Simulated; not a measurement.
**N on GdO (110)**

This session takes GdO and sets out to prepare the clean (110) slab, then compare the adsorption sites of N.

Computed with an electronic-structure code (DFT PBE+U, scalar-relativistic, plane waves, PAW, unless a step's input says otherwise).

1 further run of the same task is left out (set aside as unsound or not needed).

## (1) Starting point

The structure is cubic, space group F-43m (No. 216). The conventional cell has a = 5.397 Å, b = 5.397 Å, c = 5.397 Å, α = 90.00°, β = 90.00°, γ = 90.00°. Gd (site symmetry -43m) is surrounded by 4 O at 2.34 Å. Around O (site symmetry -43m) lie 4 Gd at 2.34 Å.

Coordinates:

```
CELL_PARAMETERS angstrom
0.00000 2.69863 2.69863
2.69863 0.00000 2.69863
2.69863 2.69863 0.00000
ATOMIC_POSITIONS crystal
Gd 0.00000 0.00000 0.00000
O 0.25000 0.25000 0.25000
```

This cell was relaxed beforehand with the same method: volume 19.65 Å³/atom, gap on the mesh none (metal), site moments up to 7.0 μB.

## (2) Seeding the f shells in the cell of the plane

input.yaml reads:

```yaml
crystal:
  lattice:
    - [3.8164450272, 0.0, 0.0]
    - [0.0, 5.3972683175, 0.0]
    - [1.9082225136, -2.6986341587, 1.9082225136]
  atoms:
    - { symbol: Gd, position: [0.0, 0.0, 0.0], spin: 7.72 }
    - { symbol: O, position: [0.5, 0.25, 0.0] }
basis:
  ecutwfc: 420
kpoints:
  mp_grid: { grid: [4, 3, 8] }
hamiltonian:
  xc: pbe
  hubbard: { sites: [{ species: Gd, l: f, u_eff: 6.0 }] }
scf:
  occupations: { method: gaussian, width: 0.1 }
output:
  forces: true
  stress: true
  eigenvalues: true
  hubbard: { sites: [{ species: Gd, l: f }] }
  populations: true
magnetization:
  spin_polarized: true
```

Launch:

```console
> dft run input.yaml --threads 4 --pin off --max-ram 10240MiB --backend cpu --events-out ev --progress --plain --runs-dir out
```

The program printed, cut to the lines that bear on the results:

```text
[...]
SCF converged after 11 iterations
Magnetization: 7.9742 μB (15.9871 up, 8.0129 down)
Absolute magnetization: 7.9756 μB (∫|ρ↑−ρ↓|, with the PAW one-centre terms)
Spin contamination: 0.0093 ħ² per cell (⟨S²⟩ above its minimum at these occupations)
Per-site moments (μB) at R_I (Å): [(7.021664354277351, 0.9640478665137486), (0.024728186487226536, 0.9640478665137486)]
Free energy (F): -9902.336505 eV
[...]
E sigma→0 (E₀):  -9902.335729 eV
Entropy (-TS):   -0.001551 eV (-0.775 meV/atom)
Fermi energy:    12.549455 eV
[...]
--- Forces (eV/Å), atoms counted from 1 ---
  atom   1  Gd     0.00000000     0.00829453    -0.01846454
  atom   2  O      0.00000000    -0.00829104     0.01846315
[...]
Occupation matrices written to <dir>
--- Löwdin populations: 2 sites ---
  site symbol       q [e]    m [muB]
     0     Gd     17.2692     7.8689
     1      O      6.6327     0.0381
  spilling = 0.004089 (of n_electrons = 24.000000)
--- Occupation matrices: 1 shell (run DFT+U table (all-electron-ortho-atomic); ε = 4.17e-3) ---
  Gd0 f_4F: site group Td (-43m)
  Gd0 f_4F up     Tr n = 6.9956  λ = 0.998 0.999 0.999 0.999 1.000 1.000 1.000  [7× z3 0.14 (T1 0.43) T1(0.43)]
  Gd0 f_4F dn     Tr n = 0.0243  λ = 0.003 0.003 0.003 0.003 0.003 0.003 0.007  [7× z3 0.14 (T1 0.43) T1(0.43)]
  Tr n, λ and their labels are of the run-group-symmetrised matrices; stabiliser: 24 of 48 elements of G0×{1,Θ} (closed), max defect 3.5e-5 at τ = 8.8e-4
```

Wall time 2.8 s (4 threads of Arm Neoverse V2, shared host); peak memory 0.42 GiB.

This run only sets the occupation of the shells, which the finer runs take over.

## (3) Bulk reference on the slab's mesh

input.yaml: that of step 2 with these lines changed.

```diff
@@ -11,3 +11,3 @@
 kpoints:
-  mp_grid: { grid: [4, 3, 8] }
+  mp_grid: { grid: [7, 5, 14] }
 hamiltonian:
@@ -17,2 +17,3 @@
   occupations: { method: gaussian, width: 0.1 }
+  lower_state_search: "off"
 output:
@@ -25 +26,7 @@
   spin_polarized: true
+checkpoint:
+  read: start.run
+  write: ck
+  compress: false
+  write_wavefunctions: false
+  write_every: 100000
```

Launch:

```console
> dft run input.yaml --threads 4 --pin off --max-ram 10240MiB --backend cpu --events-out ev --progress --plain --runs-dir out
```

The program printed, cut to the lines that bear on the results:

```text
[...]
SCF converged after 7 iterations
Magnetization: 7.9120 μB (15.9560 up, 8.0440 down)
Absolute magnetization: 7.9153 μB (∫|ρ↑−ρ↓|, with the PAW one-centre terms)
Spin contamination: 0.0097 ħ² per cell (⟨S²⟩ above its minimum at these occupations)
Per-site moments (μB) at R_I (Å): [(7.014999861509964, 0.9640478665137486), (0.015823595809875513, 0.9640478665137486)]
Free energy (F): -9902.339274 eV
[...]
--- Occupation matrices: 1 shell (run DFT+U table (all-electron-ortho-atomic); ε = 1.98e-3) ---
  Gd0 f_4F: site group Td (-43m)
  Gd0 f_4F up     Tr n = 6.9955  λ = 0.998 0.999 0.999 0.999 1.000 1.000 1.000  [7× z3 0.14 (T1 0.43) T1(0.43)]
  Gd0 f_4F dn     Tr n = 0.0263  λ = 0.003 0.003 0.003 0.003 0.003 0.003 0.009  [6× z3 0.17 (T1 0.50) T1(0.50) | yz2 0.63 (A1 1.00) A1(1.00)]
  Tr n, λ and their labels are of the run-group-symmetrised matrices; stabiliser: 24 of 48 elements of G0×{1,Θ} (closed), max defect 5.9e-5 at τ = 4.2e-4
```

It took 7.4 s on 4 threads of Arm Neoverse V2, shared host; peak memory 0.57 GiB.

start.run is the saved state of the run that this one goes on from.

The bulk reference has the slab's in-plane cell, mesh and smearing. Its energy with the smearing taken to zero: -4951.1687 eV/atom.

## (4) Cutting the slab

Miller indices refer to the conventional cell of the relaxed bulk, F-43m (No. 216): a = 5.397 Å, b = 5.397 Å, c = 5.397 Å, α = 90.00°, β = 90.00°, γ = 90.00°.

A (110) slab, 5.7 Å thick as cut, with 17 Å of vacuum; its outer planes are GdO (top) and GdO (bottom).

The slab as cut. Layers, bottom to top:

```tsv
plane	atoms per cell	height over the lowest (Å)
1	GdO	0.00
2	GdO	1.91
3	GdO	3.82
4	GdO	5.72
```

(Continued in part 2 of 4.)
